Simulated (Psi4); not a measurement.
**PBE/6-31G(d) (spherical functions, sweep point 8) run of Li2F2 ((LiF)2 ring)**

What is the vertical electron affinity of Li2F2 ((LiF)2 ring) at PBE/6-31G* (spherical functions, sweep point 8)? Input form: a Python script.

The calculation is run with Psi4 1.11.

### Step 1. The molecule

Li2F2 has 4 atoms, charge 0, and is taken as a singlet. Geometry: a GFN2-xTB relaxation, a rough one for these elements and not checked as a minimum.

Bond lengths: Li1–F2 1.697 Å, F2–Li3 1.701 Å, Li1–F4 1.699 Å, Li3–F4 1.698 Å. Angles: Li1–F2–Li3 84.9°, F2–Li1–F4 95.2°, F2–Li3–F4 95.1°, Li1–F4–Li3 84.9°.

### Step 2. The energy at PBE/6-31G(d) (spherical functions, sweep point 8)

File calc.py:

```python
import psi4

psi4.set_memory(1600000000)
psi4.set_num_threads(1)
psi4.set_output_file('psi4.out', False)

molecule = psi4.geometry("""
Li     1.37776152     1.20804522     1.15382898
F      0.32202823     1.42251024    -1.86697382
Li    -1.37785601    -1.20993495    -1.15428251
F     -0.32191485    -1.42062051     1.86742736
units bohr
symmetry c1
""")

psi4.set_options({
    'basis': '6-31G*',
    'puream': True,
    'scf_type': 'pk',
    'dft_radial_points': 99,
    'dft_spherical_points': 590,
})

E, wfn = psi4.energy("pbe", return_wfn=True)
print(f'total energy {E:.8f} hartree = {E * 27.211386:.5f} eV')
```

The run is started by

```bash
$ python calc.py
```

psi4.out (excerpt; [...] marks lines left out):

```text
[...]
  Running in c1 symmetry.
[...]
  Nuclear repulsion =   52.822149329025862
[...]
  Multiplicity = 1
[...]
  Nalpha       = 12
  Nbeta        = 12
[...]
    Number of basis functions: 56
[...]
   @RKS iter   1:  -214.42581514886146   -5.65422e-01   1.53098e-02 ADIIS/DIIS
[...]
   @RKS iter   8:  -214.68429250092683   -1.42042e-07   7.75123e-07 DIIS
[...]
    Orbital Energies [Eh]
    ---------------------
    Doubly Occupied:
       1A    -24.142486     2A    -24.142402     3A     -1.808672
       4A     -1.805980     5A     -0.932659     6A     -0.926071
       7A     -0.275283     8A     -0.269154     9A     -0.260969
      10A     -0.257461    11A     -0.233649    12A     -0.226406
[...]
  @RKS Final Energy:  -214.68429250092683
   => Energetics <=
    Nuclear Repulsion Energy =             52.8221493290258621
    One-Electron Energy =                -406.8424082704410694
    Two-Electron Energy =                 163.9987461216306031
    DFT Exchange-Correlation Energy =     -24.6627796811422435
    Empirical Dispersion Energy =           0.0000000000000000
    VV10 Nonlocal Energy =                  0.0000000000000000
    Total Energy =                       -214.6842925009268299
[...]
 Multipole Moments:
 ------------------------------------------------------------------------------------
     Multipole            Electronic (a.u.)      Nuclear  (a.u.)        Total (a.u.)
 ------------------------------------------------------------------------------------
 L = 1.  Multiply by 2.5417464519 to convert [e a0] to [Debye]
 Dipole X            :         -0.0005736            0.0000491           -0.0005245
 Dipole Y            :         -0.0037777            0.0008933           -0.0028843
 Dipole Z            :         -0.0010376            0.0002144           -0.0008232
 Magnitude           :                                                    0.0030450
[...]
```

Standard output:

```text
total energy -214.68429250 hartree = -5841.85715 eV
```

Run time: 3.3 s. Hardware: 1 thread of AMD EPYC 9R45 (Zen 5), shared host; peak memory 0.56 GiB.

### Step 3. The doublet anion at the same level

File calc.py:

```python
import psi4

psi4.set_memory(1600000000)
psi4.set_num_threads(1)
psi4.set_output_file('psi4.out', False)

m = psi4.geometry("""
-1 2
Li     1.37776152     1.20804522     1.15382898
F      0.32202823     1.42251024    -1.86697382
Li    -1.37785601    -1.20993495    -1.15428251
F     -0.32191485    -1.42062051     1.86742736
units bohr
symmetry c1
""")

psi4.set_options({
    'reference': 'uks',
    'puream': True,
    'scf_type': 'pk',
    'dft_radial_points': 99,
    'dft_spherical_points': 590,
    'maxiter': 150,
})

result, w = psi4.energy("pbe/6-31G*", return_wfn=True)
print(f'pbe/6-31G* energy: {result:.10f} Eh')
```

The run is started by

```bash
$ python calc.py
```

psi4.out (excerpt; [...] marks lines left out):

```text
[...]
  Running in c1 symmetry.
[...]
  Nuclear repulsion =   52.822149329025862
[...]
  Multiplicity = 2
[...]
  Nalpha       = 13
  Nbeta        = 12
[...]
    Number of basis functions: 56
[...]
   @UKS iter   1:  -214.35782603289528   -4.97433e-01   1.57804e-02 ADIIS/DIIS
[...]
   @UKS iter  13:  -214.67331041650419   -6.08999e-07   3.37577e-07 DIIS
[...]
   @S^2 Observed:                7.502298444E-01
[...]
    Orbital Energies [Eh]
    ---------------------
    Alpha Occupied:
       1A    -23.990205     2A    -23.990137     3A     -1.631334
       4A     -1.628533     5A     -0.779182     6A     -0.772886
       7A     -0.122852     8A     -0.114747     9A     -0.106657
      10A     -0.105195    11A     -0.081147    12A     -0.075227
      13A      0.067001
    Alpha Virtual:
      14A      0.073311    15A      0.134978    16A      0.139804
      17A      0.151740    18A      0.155699    19A      0.178642
      20A      0.205245    21A      0.269578    22A      0.282709
      23A      0.306401    24A      0.308423    25A      0.334423
[...]
  @UKS Final Energy:  -214.67331041650419
   => Energetics <=
    Nuclear Repulsion Energy =             52.8221493290258621
    One-Electron Energy =                -410.5825475341334823
    Two-Electron Energy =                 167.8552187672854075
    DFT Exchange-Correlation Energy =     -24.7681309786819845
    Empirical Dispersion Energy =           0.0000000000000000
    VV10 Nonlocal Energy =                  0.0000000000000000
    Total Energy =                       -214.6733104165041937
[...]
 Multipole Moments:
 ------------------------------------------------------------------------------------
     Multipole            Electronic (a.u.)      Nuclear  (a.u.)        Total (a.u.)
 ------------------------------------------------------------------------------------
 L = 1.  Multiply by 2.5417464519 to convert [e a0] to [Debye]
 Dipole X            :          0.0028825            0.0000491            0.0029316
 Dipole Y            :          0.0020888            0.0008933            0.0029821
 Dipole Z            :          0.0029442            0.0002144            0.0031586
 Magnitude           :                                                    0.0052406
[...]
```

On the terminal:

```text
pbe/6-31G* energy: -214.6733104165 Eh
```

Run time: 6 s. Hardware: 1 thread of AMD EPYC 9R45 (Zen 5), shared host; peak memory 0.56 GiB.

### Step 4. What came out

Level: PBE/6-31G* (spherical functions, sweep point 8).

| quantity | value |
| --- | --- |
| singlet Li2F2: total energy | -214.68429 Eh |
| singlet Li2F2: dipole moment | 0.01 D |
| singlet Li2F2: HOMO energy | -6.16 eV |
| singlet Li2F2: LUMO energy | -0.87 eV |
| singlet Li2F2: HOMO–LUMO gap | 5.29 eV |
| doublet anion: total energy | -214.67331 Eh |
| doublet anion: HOMO energy (highest over α and β) | 1.82 eV |
| doublet anion: LUMO energy (lowest over α and β) | 1.99 eV |
| doublet anion: ⟨S²⟩ | 0.750 |
| vertical electron affinity (to the doublet anion) | -0.299 eV |

What this shows: The anion lies 0.30 eV (6.9 kcal/mol) above the neutral: the electron isn't bound at this level, and such a value depends on the basis. Without diffuse functions anions come out too high. The HOMO (doublet anion) lies at positive energy, 1.82 eV, as semi-local functionals often give for anions; only total energies tell whether the electron is bound.
